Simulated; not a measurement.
# Sr6Te: from a guess to a relaxed structure, part 2 of 4

Aim: relax a trial structure of Sr6Te and see where it ends.

DFT PBE, scalar-relativistic, plane waves, PAW. Earlier steps stand in the parts before.

**3. Coarse relaxation**

input.yaml, as its differences from that of step 2:

```diff
@@ -26 +26,6 @@
   eigenvalues: true
+relax:
+  adjacent_minimum: "off"
+  f_tol: 0.04
+  max_steps: 70
+  cell: { stress_tol: 0.4 }
```

On the command line:

```sh
$ dft run input.yaml --threads 1 --pin off --max-ram 2048MiB --backend cpu --events-out ev --progress --plain --runs-dir out
```

The program printed:

```text
Warning: RAYON_NUM_THREADS=1 ignored (pool sized by the plan → 1); use --threads N
Engine: dft, aarch64-unknown-linux-gnu
[... 4 set-up lines as earlier in the session ...]
  parameter kappa = 0.804
  parameter beta = 0.06672455060314922
  exchange = pbe_x(kappa = kappa, mu = beta*pi^2/3)
  correlation = pbe_c(beta = beta)
Crystal: 7 atoms, lattice volume = 204.150 Å³
Basis set: ecut = 420 eV, 3911 PW (Γ), exchange–correlation on 80×80×80 points (8 copies of the dense FFT grid, shifted against one another)
Bands: 46, of which v1, the nominal top of the filled ones, is band 38 counted from 1 (37 counted from 0)
[... 2 set-up lines as earlier in the session ...]
k-points: 10 of 64
Non-local potential: Sr, projectors of the file, l = 0: 3, l = 1: 2, l = 2: 2
Non-local potential: Te, projectors of the file, l = 0: 2, l = 1: 2, l = 2: 2, l = 3: 2
PAW form: soft (Blöchl's): semilocal exchange-correlation on the pseudo side does not see the compensation charge
PAW one-centre angular grid: Sr, 110 points (default); XC on 64 Gauss nodes
PAW one-centre angular grid: Te, 590 points (default); XC on 64 Gauss nodes
Initial density: superposition of atomic densities (neutral atoms: chi_scale 0, normalization atom), corrected by the library's trained network
Initial wavefunctions: pseudopotential atomic-orbital guess
Functional: x = pbe(κ = 0.804, μ = 0.2195149727645171), c = pbe(β = 0.06672455060314922)
SCF iter   1: F=—  HF=-28217.319311 eV  |F-HF|=—  |Δ(HF+E_count)|=         —  Δρ=3.34e-2  dr2=1.99e0  ethr=1.77e-3  ⟨swp⟩=12.5  Hψ=3112  notcnv=0
preconditioner: auto → Kerker (q_TF=auto, 2.314 Å⁻¹)  [metal: Δε(μ)=0.094 eV  Ē_g=3.948 eV  σ=0.100 eV  W_gap=0.42  n_scr=32 (ndim 8)  ℏωp=11.0 eV  f_vac=0.000  D(μ)=8.87/eV (n_scr^D=80)]
SCF iter   2: F=—  HF=-28217.011353 eV  |F-HF|=—  |Δ(HF+E_count)|=   3.08e-1  Δρ=1.96e-2  dr2=7.86e-1  ethr=1.77e-3  ⟨swp⟩=1.7  Hψ=564  notcnv=0  defer=15
SCF iter   3: F=—  HF=-28216.843291 eV  |F-HF|=—  |Δ(HF+E_count)|=   1.68e-1  Δρ=2.97e-3  dr2=4.82e-2  ethr=1.03e-3  ⟨swp⟩=3.1  Hψ=799  notcnv=0  defer=18
SCF iter   4: F=—  HF=-28216.837147 eV  |F-HF|=—  |Δ(HF+E_count)|=   6.14e-3  Δρ=9.88e-4  dr2=6.56e-3  ethr=6.34e-5  ⟨swp⟩=2.9  Hψ=850  notcnv=0  defer=18
SCF iter   5: F=—  HF=-28216.836266 eV  |F-HF|=—  |Δ(HF+E_count)|=   8.81e-4  Δρ=4.65e-4  dr2=7.52e-4  ethr=8.64e-6  ⟨swp⟩=2.0  Hψ=796  notcnv=0  defer=18
SCF iter   6: F=—  HF=-28216.836289 eV  |F-HF|=—  |Δ(HF+E_count)|=   2.27e-5  Δρ=1.49e-4  dr2=6.39e-5  ethr=9.90e-7  ⟨swp⟩=2.0  Hψ=800  notcnv=0  defer=18
SCF iter   7: F=—  HF=-28216.835835 eV  |F-HF|=—  |Δ(HF+E_count)|=   4.54e-4  Δρ=4.23e-5  dr2=5.53e-6  ethr=8.40e-8  ⟨swp⟩=2.6  Hψ=793  notcnv=0  defer=18
SCF iter   8: F=—  HF=-28216.835840 eV  |F-HF|=—  |Δ(HF+E_count)|=   4.10e-6  Δρ=1.23e-5  dr2=4.20e-7  ethr=7.28e-9  ⟨swp⟩=2.0  Hψ=524  notcnv=0  defer=18
SCF iter   9: F=-28216.835840 eV  HF=-28216.835840 eV  |F-HF|=8.70e-9  |Δ(HF+E_count)|=   3.01e-7  Δρ=2.80e-6  dr2=2.19e-8  ethr=1.32e-10  ⟨swp⟩=14.7  Hψ=2547  notcnv=0
SCF 1 converged in 9 iterations: F = -28216.835840 eV  dr2 = 2.19e-8
relax step   1: F+E_penalty+E_count = -28216.83583981 eV  Δ(F+E_penalty+E_count) = +0.000e0 eV  max|allowed force component| = 6.038e0 eV/Å  Δτ_max = 0.0000 Å  P = +31.999 GPa  Ω = 204.150 Å³  (9 SCF iters, dr2 threshold 1.00e-7 eV, accepted)
Crystal: 7 atoms, lattice volume = 236.036 Å³
Basis set: ecut = 420 eV, 4625 PW (Γ), exchange–correlation on 80×80×80 points (8 copies of the dense FFT grid, shifted against one another)
Initial density: handed on by an earlier stage of this run
Initial wavefunctions: those handed on with the density
SCF iter   1: F=—  HF=-28225.930786 eV  |F-HF|=—  |Δ(HF+E_count)|=         —  Δρ=3.28e-2  dr2=1.62e1  ethr=3.10e-3  ⟨swp⟩=8.5  Hψ=2208  notcnv=0
preconditioner: auto → Resta (q_TF=auto, 2.259 Å⁻¹)  ε∞=13.6  [insulator: Δε(μ)=0.163 eV  Ē_g=2.724 eV  σ=0.100 eV  W_gap=0.54  n_scr=32 (ndim 8)  ℏωp=9.7 eV  f_vac=0.001  D(μ)=4.91/eV (n_scr^D=26)  ε∞_Penn≈13.6]
SCF iter   2: F=—  HF=-28223.246513 eV  |F-HF|=—  |Δ(HF+E_count)|=    2.68e0  Δρ=1.47e-2  dr2=3.22e0  ethr=3.10e-3  ⟨swp⟩=3.7  Hψ=910  notcnv=0  defer=11
preconditioner: auto → Kerker (q_TF=auto, 2.259 Å⁻¹)  [metal: Δε(μ)=0.075 eV  Ē_g=2.455 eV  σ=0.100 eV  W_gap=0.37  n_scr=32 (ndim 8)  ℏωp=9.7 eV  f_vac=0.000  D(μ)=8.52/eV (n_scr^D=80)]
SCF iter   3: F=—  HF=-28222.630180 eV  |F-HF|=—  |Δ(HF+E_count)|=   6.16e-1  Δρ=5.10e-3  dr2=8.42e-2  ethr=3.10e-3  ⟨swp⟩=3.7  Hψ=794  notcnv=0  defer=12
SCF iter   4: F=—  HF=-28222.627113 eV  |F-HF|=—  |Δ(HF+E_count)|=   3.07e-3  Δρ=1.65e-3  dr2=2.32e-2  ethr=1.11e-4  ⟨swp⟩=2.5  Hψ=779  notcnv=0  defer=11
SCF iter   5: F=—  HF=-28222.624916 eV  |F-HF|=—  |Δ(HF+E_count)|=   2.20e-3  Δρ=6.34e-4  dr2=2.64e-3  ethr=3.05e-5  ⟨swp⟩=2.0  Hψ=596  notcnv=0  defer=11
SCF iter   6: F=—  HF=-28222.625201 eV  |F-HF|=—  |Δ(HF+E_count)|=   2.85e-4  Δρ=2.32e-4  dr2=3.20e-4  ethr=3.48e-6  ⟨swp⟩=2.0  Hψ=535  notcnv=0  defer=11
SCF iter   7: F=—  HF=-28222.624889 eV  |F-HF|=—  |Δ(HF+E_count)|=   3.12e-4  Δρ=6.11e-5  dr2=2.31e-5  ethr=4.21e-7  ⟨swp⟩=2.8  Hψ=836  notcnv=0  defer=11
SCF iter   8: F=—  HF=-28222.624893 eV  |F-HF|=—  |Δ(HF+E_count)|=   4.25e-6  Δρ=1.83e-5  dr2=1.09e-6  ethr=3.05e-8  ⟨swp⟩=2.1  Hψ=565  notcnv=0  defer=11
SCF iter   9: F=-28222.624894 eV  HF=-28222.624894 eV  |F-HF|=8.82e-8  |Δ(HF+E_count)|=   8.25e-7  Δρ=5.77e-6  dr2=1.27e-7  ethr=9.21e-10  ⟨swp⟩=13.5  Hψ=2371  notcnv=0
SCF 2 converged in 9 iterations: F = -28222.624894 eV  dr2 = 1.27e-7
relax step   2: F+E_penalty+E_count = -28222.62489393 eV  Δ(F+E_penalty+E_count) = -5.789e0 eV  max|allowed force component| = 1.360e-1 eV/Å  Δτ_max = 0.0755 Å  P = +17.076 GPa  Ω = 236.036 Å³  energy of the carried Pulay correction = -3.477e-3 eV  (9 SCF iters, dr2 threshold 7.00e-7 eV, accepted)
Crystal: 7 atoms, lattice volume = 270.454 Å³
Basis set: ecut = 420 eV, 5257 PW (Γ), exchange–correlation on 80×80×80 points (8 copies of the dense FFT grid, shifted against one another)
SCF iter   1: F=—  HF=-28227.098535 eV  |F-HF|=—  |Δ(HF+E_count)|=         —  Δρ=2.08e-2  dr2=7.77e0  ethr=3.10e-3  ⟨swp⟩=8.9  Hψ=2028  notcnv=0
preconditioner: auto → LDOS  [metal: Δε(μ)=0.063 eV  Ē_g=2.333 eV  σ=0.100 eV  W_gap=0.34  n_scr=56 (ndim 8)  ℏωp=9.0 eV  f_vac=0.013  D(μ)=8.15/eV (n_scr^D=56)  β→1.0]
SCF iter   2: F=—  HF=-28225.576857 eV  |F-HF|=—  |Δ(HF+E_count)|=    1.52e0  Δρ=9.77e-3  dr2=4.71e-1  ethr=3.10e-3  ⟨swp⟩=4.1  Hψ=975  notcnv=0  defer=13
SCF iter   3: F=—  HF=-28225.632686 eV  |F-HF|=—  |Δ(HF+E_count)|=   5.58e-2  Δρ=3.82e-3  dr2=1.74e-1  ethr=6.19e-4  ⟨swp⟩=3.3  Hψ=1038  notcnv=0  defer=7
SCF iter   4: F=—  HF=-28225.616361 eV  |F-HF|=—  |Δ(HF+E_count)|=   1.63e-2  Δρ=1.47e-3  dr2=9.63e-3  ethr=2.29e-4  ⟨swp⟩=3.0  Hψ=834  notcnv=0  defer=7
SCF iter   5: F=—  HF=-28225.617381 eV  |F-HF|=—  |Δ(HF+E_count)|=   1.02e-3  Δρ=4.98e-4  dr2=9.77e-4  ethr=1.27e-5  ⟨swp⟩=2.1  Hψ=585  notcnv=0  defer=7
SCF iter   6: F=—  HF=-28225.617582 eV  |F-HF|=—  |Δ(HF+E_count)|=   2.02e-4  Δρ=1.50e-4  dr2=7.83e-5  ethr=1.29e-6  ⟨swp⟩=2.2  Hψ=623  notcnv=0  defer=7
SCF iter   7: F=—  HF=-28225.617225 eV  |F-HF|=—  |Δ(HF+E_count)|=   3.58e-4  Δρ=3.61e-5  dr2=4.27e-6  ethr=1.03e-7  ⟨swp⟩=2.1  Hψ=743  notcnv=0  defer=7
SCF iter   8: F=-28225.617228 eV  HF=-28225.617228 eV  |F-HF|=8.92e-8  |Δ(HF+E_count)|=   3.12e-6  Δρ=1.25e-5  dr2=4.13e-7  ethr=9.21e-10  ⟨swp⟩=13.9  Hψ=2654  notcnv=0
SCF 3 converged in 8 iterations: F = -28225.617228 eV  dr2 = 4.13e-7
relax step   3: F+E_penalty+E_count = -28225.61722809 eV  Δ(F+E_penalty+E_count) = -2.992e0 eV  max|allowed force component| = 2.114e-1 eV/Å  Δτ_max = 0.0029 Å  P = +11.648 GPa  Ω = 270.454 Å³  energy of the carried Pulay correction = -6.710e-3 eV  (8 SCF iters, dr2 threshold 7.00e-7 eV, accepted)
[... from here on, the SCF cycles and remarks between the steps are left out ...]
relax step   4: F+E_penalty+E_count = -28228.05062843 eV  Δ(F+E_penalty+E_count) = -2.433e0 eV  max|allowed force component| = 4.547e-1 eV/Å  Δτ_max = 0.0065 Å  P = +8.658 GPa  Ω = 309.099 Å³  energy of the carried Pulay correction = -9.834e-3 eV  (10 SCF iters, dr2 threshold 7.00e-7 eV, accepted)
relax step   5: F+E_penalty+E_count = -28230.13998724 eV  Δ(F+E_penalty+E_count) = -2.089e0 eV  max|allowed force component| = 5.936e-1 eV/Å  Δτ_max = 0.0174 Å  P = +6.897 GPa  Ω = 350.152 Å³  energy of the carried Pulay correction = -1.269e-2 eV  (10 SCF iters, dr2 threshold 7.00e-7 eV, accepted)
relax step   6: F+E_penalty+E_count = -28231.70909066 eV  Δ(F+E_penalty+E_count) = -1.569e0 eV  max|allowed force component| = 1.730e-1 eV/Å  Δτ_max = 0.0312 Å  P = +4.154 GPa  Ω = 394.648 Å³  energy of the carried Pulay correction = -1.537e-2 eV  (9 SCF iters, dr2 threshold 7.00e-7 eV, accepted)
relax step   7: F+E_penalty+E_count = -28232.49357483 eV  Δ(F+E_penalty+E_count) = -7.845e-1 eV  max|allowed force component| = 5.285e-1 eV/Å  Δτ_max = 0.0105 Å  P = +1.173 GPa  Ω = 443.009 Å³  energy of the carried Pulay correction = -1.788e-2 eV  (10 SCF iters, dr2 threshold 7.00e-7 eV, accepted)
relax step   8: F+E_penalty+E_count = -28232.62990046 eV  Δ(F+E_penalty+E_count) = -1.363e-1 eV  max|allowed force component| = 2.301e-1 eV/Å  Δτ_max = 0.0222 Å  P = -0.175 GPa  Ω = 466.612 Å³  energy of the carried Pulay correction = -1.899e-2 eV  (8 SCF iters, dr2 threshold 7.00e-7 eV, accepted)
relax step   9: F+E_penalty+E_count = -28232.63818631 eV  Δ(F+E_penalty+E_count) = -8.286e-3 eV  max|allowed force component| = 1.178e-1 eV/Å  Δτ_max = 0.0186 Å  P = +0.168 GPa  Ω = 463.680 Å³  energy of the carried Pulay correction = -1.885e-2 eV  (7 SCF iters, dr2 threshold 7.00e-7 eV, accepted)
relax step  10: F+E_penalty+E_count = -28232.64189435 eV  Δ(F+E_penalty+E_count) = -3.708e-3 eV  max|allowed force component| = 1.421e-3 eV/Å  Δτ_max = 0.0060 Å  P = +0.001 GPa  Ω = 465.524 Å³  energy of the carried Pulay correction = -1.894e-2 eV  (6 SCF iters, dr2 threshold 7.00e-7 eV, accepted)
relax step  11: F+E_penalty+E_count = -28234.20328962 eV  Δ(F+E_penalty+E_count) = -1.561e0 eV  max|allowed force component| = 8.711e-3 eV/Å  Δτ_max = 0.0000 Å  P = +3.984 GPa  Ω = 465.524 Å³  stress off target by 3.98e0 GPa  SCF on the basis re-selected at this cell (its energy is not comparable with the rows above)  (9 SCF iters)
relax step  12: F+E_penalty+E_count = -28235.39564827 eV  Δ(F+E_penalty+E_count) = -1.192e0 eV  max|allowed force component| = 6.298e-2 eV/Å  Δτ_max = 0.0186 Å  P = +3.084 GPa  Ω = 519.206 Å³  energy of the carried Pulay correction = -1.045e-3 eV  (11 SCF iters, dr2 threshold 7.00e-7 eV, accepted)
relax step  13: F+E_penalty+E_count = -28236.35587699 eV  Δ(F+E_penalty+E_count) = -9.602e-1 eV  max|allowed force component| = 3.366e-2 eV/Å  Δτ_max = 0.0209 Å  P = +2.120 GPa  Ω = 578.377 Å³  energy of the carried Pulay correction = -2.520e-3 eV  (11 SCF iters, dr2 threshold 7.00e-7 eV, accepted)
relax step  14: F+E_penalty+E_count = -28237.03953868 eV  Δ(F+E_penalty+E_count) = -6.837e-1 eV  max|allowed force component| = 4.862e-2 eV/Å  Δτ_max = 0.0191 Å  P = +1.489 GPa  Ω = 640.245 Å³  energy of the carried Pulay correction = -4.291e-3 eV  (12 SCF iters, dr2 threshold 7.00e-7 eV, accepted)
relax step  15: F+E_penalty+E_count = -28237.55430160 eV  Δ(F+E_penalty+E_count) = -5.148e-1 eV  max|allowed force component| = 2.804e-2 eV/Å  Δτ_max = 0.0096 Å  P = +0.974 GPa  Ω = 708.122 Å³  energy of the carried Pulay correction = -5.978e-3 eV  (11 SCF iters, dr2 threshold 7.00e-7 eV, accepted)
relax step  16: F+E_penalty+E_count = -28237.86749785 eV  Δ(F+E_penalty+E_count) = -3.132e-1 eV  max|allowed force component| = 9.759e-3 eV/Å  Δτ_max = 0.0104 Å  P = +0.427 GPa  Ω = 780.634 Å³  energy of the carried Pulay correction = -7.505e-3 eV  (11 SCF iters, dr2 threshold 7.00e-7 eV, accepted)
relax step  17: F+E_penalty+E_count = -28237.94825643 eV  Δ(F+E_penalty+E_count) = -8.076e-2 eV  max|allowed force component| = 4.212e-2 eV/Å  Δτ_max = 0.0125 Å  P = -0.020 GPa  Ω = 848.603 Å³  energy of the carried Pulay correction = -8.737e-3 eV  (13 SCF iters, dr2 threshold 4.55e-7 eV, accepted)
relax step  18: F+E_penalty+E_count = -28237.94943636 eV  Δ(F+E_penalty+E_count) = -1.180e-3 eV  max|allowed force component| = 2.047e-2 eV/Å  Δτ_max = 0.0078 Å  P = -0.005 GPa  Ω = 844.833 Å³  energy of the carried Pulay correction = -8.673e-3 eV  (7 SCF iters, dr2 threshold 1.11e-7 eV, accepted)
Basis set: ecut = 420 eV, 16519 PW (Γ), exchange–correlation on 128×128×128 points (8 copies of the dense FFT grid, shifted against one another)
iter 1 solved again at ethr=3.11e-4 eV; its pass at ethr=3.10e-3 eV (dr2=2.36e-1 eV) is discarded
SCF iter   1: F=—  HF=-28238.127556 eV  |F-HF|=—  |Δ(HF+E_count)|=         —  Δρ=8.82e-4  dr2=2.11e-3  ethr=3.11e-4  ⟨swp⟩=1.6  Hψ=3284  notcnv=0
eigensolver tolerance schedule: the retry pair's looser diagonalisation over-reported the residual by 110.93 of it (diagonalisation noise at an unbounded share of the residual, at the tolerance the schedule requests for it); recorded, not acted on — ethr = c·dr2/N_el stays at c = 1.0e-1
preconditioner: auto → LDOS  [metal: Δε(μ)=0.023 eV  Ē_g=1.337 eV  σ=0.100 eV  W_gap=0.13  n_scr=80 (ndim 8)  ℏωp=5.1 eV  f_vac=0.326  D(μ)=19.78/eV (n_scr^D=122)  β→1.0]
SCF iter   2: F=—  HF=-28238.158087 eV  |F-HF|=—  |Δ(HF+E_count)|=   3.05e-2  Δρ=6.79e-4  dr2=2.77e-2  ethr=2.78e-6  ⟨swp⟩=4.8  Hψ=1205  notcnv=0
SCF iter   3: F=—  HF=-28238.156515 eV  |F-HF|=—  |Δ(HF+E_count)|=   1.57e-3  Δρ=1.11e-4  dr2=3.89e-4  ethr=2.78e-6  ⟨swp⟩=2.0  Hψ=794  notcnv=0
SCF iter   4: F=—  HF=-28238.156488 eV  |F-HF|=—  |Δ(HF+E_count)|=   2.77e-5  Δρ=1.85e-5  dr2=3.29e-5  ethr=5.12e-7  ⟨swp⟩=2.0  Hψ=782  notcnv=0
SCF iter   5: F=—  HF=-28238.156394 eV  |F-HF|=—  |Δ(HF+E_count)|=   9.33e-5  Δρ=4.59e-6  dr2=6.26e-7  ethr=4.32e-8  ⟨swp⟩=2.3  Hψ=499  notcnv=0
SCF iter   6: F=—  HF=-28238.156809 eV  |F-HF|=—  |Δ(HF+E_count)|=   4.14e-4  Δρ=1.68e-6  dr2=5.10e-8  ethr=8.23e-10  ⟨swp⟩=3.8  Hψ=864  notcnv=0
SCF iter   7: F=—  HF=-28238.156809 eV  |F-HF|=—  |Δ(HF+E_count)|=   1.23e-8  Δρ=4.92e-7  dr2=1.09e-8  ethr=6.71e-11  ⟨swp⟩=3.6  Hψ=932  notcnv=0
SCF iter   8: F=-28238.156809 eV  HF=-28238.156809 eV  |F-HF|=1.86e-10  |Δ(HF+E_count)|=   5.30e-9  Δρ=1.56e-7  dr2=3.75e-10  ethr=5.89e-12  ⟨swp⟩=17.3  Hψ=2563  notcnv=0
SCF 19 converged in 8 iterations: F = -28238.156809 eV  dr2 = 3.75e-10
relax step  19: F+E_penalty+E_count = -28238.15680859 eV  Δ(F+E_penalty+E_count) = -2.074e-1 eV  max|allowed force component| = 2.092e-2 eV/Å  Δτ_max = 0.0000 Å  P = +0.393 GPa  Ω = 844.833 Å³  stress off target by 3.93e-1 GPa  SCF on the basis re-selected at this cell (its energy is not comparable with the rows above)  (8 SCF iters)
basis re-selected at this cell: Δ(F+E_penalty+E_count) = -2.074e-1 eV, ΔP = +0.398 GPa vs the last step (what re-selecting the basis moved, of the pressure what is left beyond the Pulay correction that the steps carried, after the strain that the cell walked since its last selection, with what the two solves' SCF thresholds leave and, on support functions, any second-order correction that the steps lacked; it is no measure of the basis error at this ecutwfc). The dense FFT grid was sized anew with the basis: this SCF ran on 64×64×64 points, the steps before it on 54×54×54, so part of this shift can come from that change (see relax.cell in the input reference). This SCF's stress stands 3.93e-1 GPa from its target on what of the cell is left free (relax.cell.stress_tol is 4.00e-1 GPa) and its largest allowed force component is 2.09e-2 eV/Å (relax.f_tol is 4.00e-2 eV/Å): within both
SCF converged after 8 iterations
Free energy (F): -28238.156809 eV
Harris-Foulkes:  -28238.156809 eV  (|F-HF|=1.86e-10)
Internal energy: -28238.057739 eV  (E = F + TS)
E sigma→0 (E₀):  -28238.107274 eV
Entropy (-TS):   -0.099070 eV (-14.153 meV/atom)
Fermi energy:    0.545160 eV
--- Per-component energies (eV) ---
  E_band       = -1487.404293
  E_kinetic    = 1620.615454
  E_local      = -9240.261066  (includes V_loc(G=0)·N_el)
  E_nonlocal   = 911.411073
  E_hartree    = 3447.574325
  E_xc         = -1144.009884
  E_vxc        = -1049.187835  (∫ρ·V_xc dr)
  E_paw        = -20831.351654  (= ΣΔE_a)
  E_vpaw       = -625.129930  (= ΣTr[D̂ρ^β])
  E_aug_tail   = -0.000189  (compensation charges beyond the density's cutoff)
  E_ewald      = -3002.035797
  E_smearing   = -0.099070  (= −TS)
  E_closure    = -0.000000  (closes the sum)
  Σ components = -28238.156809   (vs F -28238.156809, Δ=0.00e0)
--- Forces (eV/Å), atoms counted from 1 ---
  atom   1  Sr     0.02092227     0.00000000    -0.00000000
  atom   2  Sr    -0.00000000     0.02092227     0.00000000
  atom   3  Sr    -0.02092227    -0.00000000     0.00000000
  atom   4  Sr    -0.00000000    -0.02092227    -0.00000000
  atom   5  Sr     0.00000000     0.00000000     0.02092227
  atom   6  Sr    -0.00000000    -0.00000000    -0.02092227
  atom   7  Te     0.00000000    -0.00000000     0.00000000
  max |Σ_I F_I| component: 2.08e-17 eV/Å
--- Stress (GPa, compression-positive) ---
        0.392949      -0.000000       0.000000
       -0.000000       0.392949      -0.000000
        0.000000      -0.000000       0.392949
  P = ⅓ Tr σ = 0.3929 GPa (3.929 kbar)
--- Band table (eV; the first three rows and the last of 10) ---
  k-point 0: bands = ["-36.8526", "-36.8353", "-36.8353", "-36.8313", "-36.8313", "-36.8313", "-34.5823", "-34.5823", "-34.5821", "-34.5821", "-34.5821", "-18.9332", "-18.8974", "-18.8974", "-18.8974", "-18.8880", "-18.8880", "-18.8880", "-18.8480", "-18.8480", "-18.8480", "-18.7885", "-18.7885", "-18.7885", "-18.7705", "-18.7705", "-18.6563", "-18.6563", "-18.6563", "-8.2737", "-2.3479", "-0.3000", "-0.3000", "-0.3000", "-0.1941", "-0.1941", "0.3059", "0.4517", "0.4517", "0.4517", "0.9197", "0.9197", "0.9197", "1.2763", "1.3247", "1.3247"]
  k-point 1: bands = ["-36.8516", "-36.8385", "-36.8353", "-36.8313", "-36.8313", "-36.8291", "-34.5823", "-34.5823", "-34.5821", "-34.5821", "-34.5821", "-18.9261", "-18.9023", "-18.9023", "-18.8974", "-18.8935", "-18.8843", "-18.8843", "-18.8480", "-18.8438", "-18.8438", "-18.7919", "-18.7919", "-18.7885", "-18.7751", "-18.7705", "-18.6560", "-18.6560", "-18.6533", "-8.2737", "-2.2769", "-0.8214", "-0.2875", "-0.2875", "-0.1785", "0.2494", "0.3910", "0.4394", "0.4394", "0.5353", "0.9138", "0.9138", "0.9448", "1.1998", "1.2259", "1.3660"]
  k-point 2: bands = ["-36.8504", "-36.8411", "-36.8353", "-36.8313", "-36.8313", "-36.8278", "-34.5823", "-34.5823", "-34.5821", "-34.5821", "-34.5821", "-18.9125", "-18.9056", "-18.9056", "-18.9056", "-18.8974", "-18.8823", "-18.8823", "-18.8480", "-18.8390", "-18.8390", "-18.7958", "-18.7958", "-18.7885", "-18.7795", "-18.7705", "-18.6556", "-18.6556", "-18.6505", "-8.2737", "-2.1882", "-1.0910", "-0.2743", "-0.2743", "-0.1623", "0.2539", "0.4253", "0.4253", "0.6463", "0.6982", "0.9111", "0.9111", "0.9805", "1.0679", "1.1668", "1.2761"]
  k-point 9: bands = ["-36.8429", "-36.8411", "-36.8411", "-36.8411", "-36.8256", "-36.8256", "-34.5823", "-34.5823", "-34.5821", "-34.5821", "-34.5821", "-18.9126", "-18.9126", "-18.9126", "-18.9026", "-18.9026", "-18.9026", "-18.8325", "-18.8325", "-18.8325", "-18.8042", "-18.8042", "-18.8042", "-18.7895", "-18.7740", "-18.7740", "-18.7740", "-18.6210", "-18.6210", "-8.2736", "-1.7230", "-1.0624", "-1.0624", "-1.0624", "0.3718", "0.3718", "0.3718", "0.7468", "0.8966", "0.8966", "0.8966", "0.9658", "1.2523", "1.2523", "1.2523", "1.3024"]
--- Relaxed structure (17 steps of the walk, 17 accepted, 2 SCFs on fresh bases) ---
  F+E_penalty+E_count = -28238.15680859 eV   max|allowed force component| = 2.092e-2 eV/Å   (the final SCF, on the basis selected at the relaxed cell)
  cell:  # Å, volume = 844.8331 Å³
    - [9.45344935071759, 5.2321096822519875e-33, 1.6370404527291484e-33]
    - [1.3212681889306595e-32, 9.45344935071759, 2.086424106419506e-34]
    - [4.2049470452454633e-33, 2.086424106419506e-34, 9.45344935071759]
  atoms:
    - { symbol: Sr, position: [0.20260350741427538, 0.5, 0.5] }
    - { symbol: Sr, position: [0.5, 0.20260350741427538, 0.5] }
    - { symbol: Sr, position: [0.7973964925857244, 0.5, 0.5] }
    - { symbol: Sr, position: [0.5, 0.7973964925857244, 0.5] }
    - { symbol: Sr, position: [0.5, 0.5, 0.20260350741427538] }
    - { symbol: Sr, position: [0.5, 0.5, 0.7973964925857244] }
    - { symbol: Te, position: [-1.1573962903009666e-19, -7.470466964669945e-19, 2.7356639588932184e-19] }
```

It took 4.7 min on 1 thread of Arm Neoverse V1, shared host; peak memory 0.87 GiB.

The steps of the relaxation:

| step | energy from step 1 (eV/cell) | largest force component (eV/Å) | pressure (GPa) | volume (Å³) |
| --- | --- | --- | --- | --- |
| 1 | 0.0000 | 6.0384 | 32.00 | 204.15 |
| 2 | -5.7891 | 0.1360 | 17.08 | 236.04 |
| 3 | -8.7814 | 0.2114 | 11.65 | 270.45 |
| 4 | -11.2148 | 0.4547 | 8.66 | 309.10 |
| 5 | -13.3041 | 0.5936 | 6.90 | 350.15 |
| 6 | -14.8733 | 0.1730 | 4.15 | 394.65 |
| 7 | -15.6577 | 0.5285 | 1.17 | 443.01 |
| 8 | -15.7941 | 0.2301 | -0.17 | 466.61 |
| 9 | -15.8023 | 0.1178 | 0.17 | 463.68 |
| 10 | -15.8061 | 0.0014 | 0.00 | 465.52 |
| 11 | -17.3675 | 0.0087 | 3.98 | 465.52 |
| 12 | -18.5598 | 0.0630 | 3.08 | 519.21 |
| 13 | -19.5200 | 0.0337 | 2.12 | 578.38 |
| 14 | -20.2037 | 0.0486 | 1.49 | 640.24 |
| 15 | -20.7185 | 0.0280 | 0.97 | 708.12 |
| 16 | -21.0317 | 0.0098 | 0.43 | 780.63 |
| 17 | -21.1124 | 0.0421 | -0.02 | 848.60 |
| 18 | -21.1136 | 0.0205 | 0.00 | 844.83 |
| 19 | -21.3210 | 0.0209 | 0.39 | 844.83 |

Step 1 is the start. Steps 11, 19 each repeat the geometry before them on a plane-wave basis chosen anew, so the energy can jump there without any move.

|  | before | after | change |
| --- | --- | --- | --- |
| a (Å) | 5.888 | 9.453 | +60.5 % |
| b (Å) | 5.888 | 9.453 | +60.5 % |
| c (Å) | 5.888 | 9.453 | +60.5 % |
| volume (Å³/atom) | 29.16 | 120.69 | +313.8 % |
| shortest distance (Å) | 2.438 | 3.831 | +57.1 % |
| space group (0.01 Å) | Pm-3m | Pm-3m | same |

Forces and stress were held to the start's 48 operations: a distortion of lower symmetry was not tested.

(Continued in part 3 of 4.)
